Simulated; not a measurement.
# TlCuS2 (I-III-VI2 ordering on zincblende lattice): optics runs under varied settings, part 2 of 2

Aim: run 3 optics inputs for TlCuS2 (I-III-VI2 ordering on zincblende lattice) as typed, and read from each log whether it ends well.

Plane waves, PAW; the settings change from run to run, as each input shows; no spin polarisation; no spin-orbit coupling unless a run is so named. The steps go on from the part before.

## 4. Try 3

The input, input.yaml:

```yaml
crystal:
  lattice:
    - [3.9952711696, 0.0, 0.0]
    - [0.0, 3.9952711696, 0.0]
    - [0.0, 0.0, 5.5958747072]
  atoms:
    - { symbol: Cu, position: [0.0, 0.0, 0.0] }
    - { symbol: S, position: [0.0, 0.5, 0.2058931488] }
    - { symbol: Tl, position: [0.5, 0.5, 0.5] }
    - { symbol: S, position: [0.5, 0.0, 0.7941068512] }
kpoints:
  mp_grid: { grid: [6, 6, 4] }
hamiltonian:
  xc: pbesol
scf:
  occupations: { method: fermi_dirac, width: 0.02 }
output:
  optics:
    e_range: [0.5, 20]
    de: 0.1
    sigma: 0.03
    scissors: 0
    scheme: fermi_dirac
    drude_damping: 0.1
    bands: { spectra_wanted_up_to: 20 }
```

Run with:

```
$ dft run input.yaml --threads 4 --pin off --max-ram 3686MiB --backend cpu --events-out ev --progress --plain --runs-dir out
```

The log of the run:

```text
Warning: RAYON_NUM_THREADS=4 ignored (pool sized by the plan → 4); use --threads N
Engine: dft, aarch64-unknown-linux-gnu
Pseudopotentials: kind: paw
Pseudopotential: Cu, paw, valence charge 19, recommended cutoff 420 eV (normal), Cu.paw
Pseudopotential: S, paw, valence charge 6, recommended cutoff 420 eV (normal), S.paw
Pseudopotential: Tl, paw, valence charge 13, recommended cutoff 420 eV (normal), Tl.paw
Functional definition: PBEsol
  exchange = pbesol_x
  correlation = pbesol_c
Crystal: 4 atoms, lattice volume = 89.322 Å³
Basis set: ecut = 420 eV, 1739 PW (Γ)
Bands: 27, of which v1, the nominal top of the filled ones, is band 22 counted from 1 (21 counted from 0)
Symmetry: 8 space group operations
Space group: P-4m2 (ITA 115), of the structure as read, at distance tolerance 4.5e-5 Å
k-points: 30 of 144 (time reversal used)
Non-local potential: Cu, projectors of the file, l = 0: 3, l = 1: 2, l = 2: 3, l = 3: 1
Non-local potential: S, projectors of the file, l = 0: 2, l = 1: 2, l = 2: 2
Non-local potential: Tl, projectors of the file, l = 0: 2, l = 1: 2, l = 2: 2, l = 3: 1
PAW form: soft (Blöchl's): semilocal exchange-correlation on the pseudo side does not see the compensation charge
PAW frozen core: Cu, regenerated for the run's functional, and the local potential with it (the file was generated under x = pbe(κ = 0.804, μ = 0.2195149727645171), c = pbe(β = 0.06672455060314922))
PAW frozen core: S, regenerated for the run's functional, and the local potential with it (the file was generated under x = pbe(κ = 0.804, μ = 0.2195149727645171), c = pbe(β = 0.06672455060314922))
PAW frozen core: Tl, regenerated for the run's functional, and the local potential with it (the file was generated under x = pbe(κ = 0.804, μ = 0.2195149727645171), c = pbe(β = 0.06672455060314922))
PAW one-centre angular grid: Cu, 590 points (default); XC on 64 Gauss nodes
PAW one-centre angular grid: S, 110 points (default); XC on 64 Gauss nodes
PAW one-centre angular grid: Tl, 590 points (default); XC on 64 Gauss nodes
Initial density: superposition of atomic densities (neutral atoms: chi_scale 0, normalization atom), corrected by the library's trained network
Initial wavefunctions: pseudopotential atomic-orbital guess
Functional: x = pbesol(κ = 0.804, μ = 0.12345679012345678), c = pbesol(β = 0.046)
SCF iter   1: F=—  HF=-19655.208580 eV  |F-HF|=—  |Δ(HF+E_count)|=         —  Δρ=8.80e-3  dr2=5.78e-2  ethr=1.77e-3  ⟨swp⟩=6.1  Hψ=3685  notcnv=0
preconditioner: auto → Resta (q_TF=auto, 2.425 Å⁻¹)  ε∞=6.2  [insulator: Δε(μ)=0.077 eV  Ē_g=10.335 eV  σ=0.020 eV  W_gap=0.73  n_scr=20 (ndim 8)  ℏωp=23.6 eV  f_vac=0.057  D(μ)=0.46/eV (n_scr^D=0)  ε∞_Penn≈6.2]
SCF iter   2: F=—  HF=-19655.207869 eV  |F-HF|=—  |Δ(HF+E_count)|=   7.11e-4  Δρ=9.28e-3  dr2=5.54e-2  ethr=1.31e-4  ⟨swp⟩=2.0  Hψ=1805  notcnv=0  defer=25
SCF iter   3: F=—  HF=-19655.197729 eV  |F-HF|=—  |Δ(HF+E_count)|=   1.01e-2  Δρ=3.40e-3  dr2=7.99e-3  ethr=1.26e-4  ⟨swp⟩=2.1  Hψ=1176  notcnv=0  defer=25
SCF iter   4: F=—  HF=-19655.196342 eV  |F-HF|=—  |Δ(HF+E_count)|=   1.39e-3  Δρ=7.41e-4  dr2=4.87e-4  ethr=1.82e-5  ⟨swp⟩=2.4  Hψ=1271  notcnv=0  defer=27
SCF iter   5: F=—  HF=-19655.196339 eV  |F-HF|=—  |Δ(HF+E_count)|=   3.12e-6  Δρ=1.22e-4  dr2=2.11e-5  ethr=1.11e-6  ⟨swp⟩=2.3  Hψ=1101  notcnv=0  defer=27
SCF iter   6: F=—  HF=-19655.196357 eV  |F-HF|=—  |Δ(HF+E_count)|=   1.76e-5  Δρ=4.35e-5  dr2=1.54e-6  ethr=4.79e-8  ⟨swp⟩=2.0  Hψ=1297  notcnv=0  defer=27
SCF iter   7: F=—  HF=-19655.196348 eV  |F-HF|=—  |Δ(HF+E_count)|=   9.13e-6  Δρ=3.67e-5  dr2=9.86e-7  ethr=3.50e-9  ⟨swp⟩=2.0  Hψ=1416  notcnv=0  defer=27
SCF iter   8: F=—  HF=-19655.196348 eV  |F-HF|=—  |Δ(HF+E_count)|=   1.16e-7  Δρ=1.13e-5  dr2=9.59e-8  ethr=2.24e-9  ⟨swp⟩=2.3  Hψ=1103  notcnv=0  defer=27
SCF iter   9: F=—  HF=-19655.196348 eV  |F-HF|=—  |Δ(HF+E_count)|=   1.59e-8  Δρ=1.81e-6  dr2=4.28e-9  ethr=2.18e-10  ⟨swp⟩=2.0  Hψ=1091  notcnv=0  defer=27
SCF iter  10: F=—  HF=-19655.196348 eV  |F-HF|=—  |Δ(HF+E_count)|=   2.53e-9  Δρ=4.39e-7  dr2=4.23e-10  ethr=9.72e-12  ⟨swp⟩=2.0  Hψ=1115  notcnv=0  defer=27
SCF iter  11: F=—  HF=-19655.196348 eV  |F-HF|=—  |Δ(HF+E_count)|=  3.02e-10  Δρ=3.27e-7  dr2=7.70e-11  ethr=1.00e-12  ⟨swp⟩=2.0  Hψ=1137  notcnv=0  defer=27
SCF iter  12: F=-19655.196348 eV  HF=-19655.196348 eV  |F-HF|=0.00e0  |Δ(HF+E_count)|=  1.09e-11  Δρ=4.02e-8  dr2=1.35e-12  ethr=1.00e-12  ⟨swp⟩=5.7  Hψ=2416  notcnv=0
SCF 1 converged in 12 iterations: F = -19655.196348 eV  dr2 = 1.35e-12
NSCF: frozen V_eff on 30 k-points
Optics k sum: 0 of 30 k-points
[...]
output.optics: what the bands over the 69 summed would add to eps1, eps2 and the energy-loss function is held between a lower and an upper bound (8 Lanczos steps). eps1, eps2 and their loss function (loss_summed_bands) are given on every row as the summed bands alone make them. Along an axis, on a row where the two bounds hold the loss function to about 1 % of the greater of itself and 0.5 % of |1/eps|, its cell (loss_completed) is given, with the completed eps1 and eps2 that it is formed of (a cell that is left empty reads nan in the table and null in the record). The two bounds hold it so along every axis on all 196 rows up to 20.000 eV. The run works to bound the rows up to 20.000 eV and no higher ones: a peak of the loss function over that energy may be left empty with no warning. To have the run work for it, set output.optics.bands.spectra_wanted_up_to to a higher energy. perfect_screening_sum, loss_f_sum_n_eff and, beside carriers, perfect_screening_limit are those of loss_summed_bands: over the bounded function the two sums would run over rows that are not all bounded, and lack what the bands left out lay past the top of the energy grid. Bounded is said of the bands left out alone, which are those that the basis at basis.ecutwfc holds: it says nothing of that cutoff, of the k-point mesh, of what the sum inside its cells errs by (eps2_relative_error), of the factors of all_electron_strengths, nor of how far the SCF is converged. The bands left out are taken at the k-points, and what their mean over the points' cells stands off that by is in neither bound: the run's estimate of it, which the test of a row counts in, is 0.08 % of |eps| at the most among the values given; where the mean stood off by over 0.5 % the points' spread read 0.1 to 3 times that
SCF converged after 12 iterations
Free energy (F): -19655.196348 eV
Harris-Foulkes:  -19655.196348 eV  (|F-HF|=0.00e0)
Internal energy: -19655.195665 eV  (E = F + TS)
E sigma→0 (E₀):  -19655.196007 eV
Entropy (-TS):   -0.000682 eV (-0.171 meV/atom)
Fermi energy:    7.615043 eV
--- Per-component energies (eV) ---
  E_band       = -536.107062
  E_kinetic    = 848.121985
  E_local      = -7281.758559  (includes V_loc(G=0)·N_el)
  E_nonlocal   = 774.677282
  E_hartree    = 3149.657347
  E_xc         = -506.285124
  E_vxc        = -427.789878  (∫ρ·V_xc dr)
  E_paw        = -12821.481787  (= ΣΔE_a)
  E_vpaw       = -748.672948  (= ΣTr[D̂ρ^β])
  E_aug_tail   = 0.000300  (compensation charges beyond the density's cutoff)
  E_ewald      = -3818.495476
  E_core_change = 0.368366  (= ΣΔE_core)
  E_smearing   = -0.000682  (= −TS)
  E_closure    = 0.000000  (closes the sum)
  Σ components = -19655.196348   (vs F -19655.196348, Δ=0.00e0)
--- Band table (eV; the first three rows and the last of 30) ---
  k-point 0: bands = ["-103.9589", "-61.5360", "-61.5360", "-61.4308", "-6.4014", "-5.5962", "-3.9849", "-3.9849", "-3.8706", "-3.7323", "-3.4251", "0.8948", "3.6898", "3.6898", "3.9823", "4.8606", "4.8606", "5.4062", "5.4681", "6.9489", "7.6420", "7.6595", "7.6595", "10.2077", "10.9785", "12.5354", "12.5354"]
  k-point 1: bands = ["-103.9589", "-61.5360", "-61.5360", "-61.4308", "-6.2936", "-5.6586", "-3.9876", "-3.9876", "-3.8685", "-3.7321", "-3.5920", "1.1110", "3.7000", "3.7000", "3.8489", "4.9740", "4.9740", "5.4674", "5.5645", "6.4335", "7.3828", "7.3828", "8.4095", "10.3502", "11.1809", "12.1955", "12.9748"]
  k-point 2: bands = ["-103.9589", "-61.5360", "-61.5360", "-61.4308", "-6.1385", "-5.7675", "-3.9903", "-3.9903", "-3.8636", "-3.7525", "-3.7320", "1.3283", "3.7039", "3.7092", "3.7092", "5.1126", "5.1126", "5.4667", "5.8902", "5.9844", "7.0978", "7.0978", "9.1394", "10.2848", "11.3826", "11.7038", "13.5509"]
  k-point 29: bands = ["-103.9589", "-61.5361", "-61.5361", "-61.4308", "-5.7200", "-5.7200", "-3.8857", "-3.7896", "-3.7872", "-3.1674", "-3.1674", "0.7601", "2.4334", "2.6886", "3.6950", "3.8752", "3.8752", "5.5704", "5.5704", "5.5905", "6.0483", "6.1346", "9.4778", "11.8017", "11.8017", "14.0373", "14.0373"]
```

Wall time 88 s (4 threads of Arm Neoverse V2, shared host); peak memory 0.97 GiB.

optics.tsv begins:

```
# eps2_relative_error = 0.0010
# drude_weight_relative_error = 0.0424
# drude_damping_ev = 1e-1
# drude_plasma_energy_squared_ev2(xx yy zz xy xz yz) = 0.607167 0.607167 0.448457 -0.000000 0.000000 0.000000
# drude_plasma_energy_ev(xx yy zz) = 0.779209 0.779209 0.669670
# f_sum_n_eff(xx yy zz) = 26.188952 26.188952 26.130470 of n_electrons = 44.000000
# n_bands = 69
# n_bands_set_by = photon_energy
# valid_up_to_ev = 30.409187
```

The dielectric function from optics.tsv (yy equals xx), one row in 13 (narrow peaks fall between the rows):

```csv
E (eV),ε₂ xx,ε₂ zz,ε₁ xx,ε₁ zz
0.50,9.97,11.01,15.34,19.68
1.80,7.78,9.74,5.16,1.08
3.10,2.56,5.99,5.31,4.19
4.40,8.66,15.43,2.02,2.74
5.70,7.33,6.97,2.63,2.94
7.00,7.41,8.07,1.38,0.54
8.30,5.25,4.00,-0.49,-1.73
9.60,2.82,2.50,-1.62,-1.35
10.90,1.91,1.94,-1.31,-1.15
12.20,1.56,1.49,-0.81,-0.69
13.50,0.79,0.93,-0.40,-0.17
14.80,1.11,0.87,-0.07,-0.12
16.10,0.65,0.71,0.02,0.15
17.40,0.50,0.67,-0.02,-0.09
18.70,0.45,0.53,0.22,0.18
20.00,0.34,0.35,0.36,0.31
```

Tallest peaks of ε₂ (mean of the periodic axes): 16.1 at 1.10 eV, 11.6 at 4.30 eV, 8.2 at 7.10 eV. The bands are partly filled, so the low end hangs on the mesh and the damping.

## 5. How the runs ended

What follows sums up all 2 parts.

```tsv
try	settings	ended	result	fault	time
1	r2SCAN, 4×4×4, gaussian width 0.15 eV, scissors 0 eV	ended, no usable result		the energy step is wider than the whole range	29 s
2	PBE, 4×4×4, gaussian width 0.03 eV, scissors 0 eV	converged	tallest peak of ε₂: 15.9 at 1.15 eV, under the rise at the low end (99.7 at 0.05 eV) (peaks narrower than the grid or mesh resolves)		37 s
3	PBEsol, 6×6×4, fermi-dirac width 0.03 eV, scissors 0 eV	converged	tallest peak of ε₂: 16.1 at 1.10 eV (the range starts at 0.5 eV, above the onset) (peaks narrower than the grid or mesh resolves)		88 s
```

In words: 1 ended, no usable result, 2 converged. These numbers test the settings; they aren't properties of the solid.
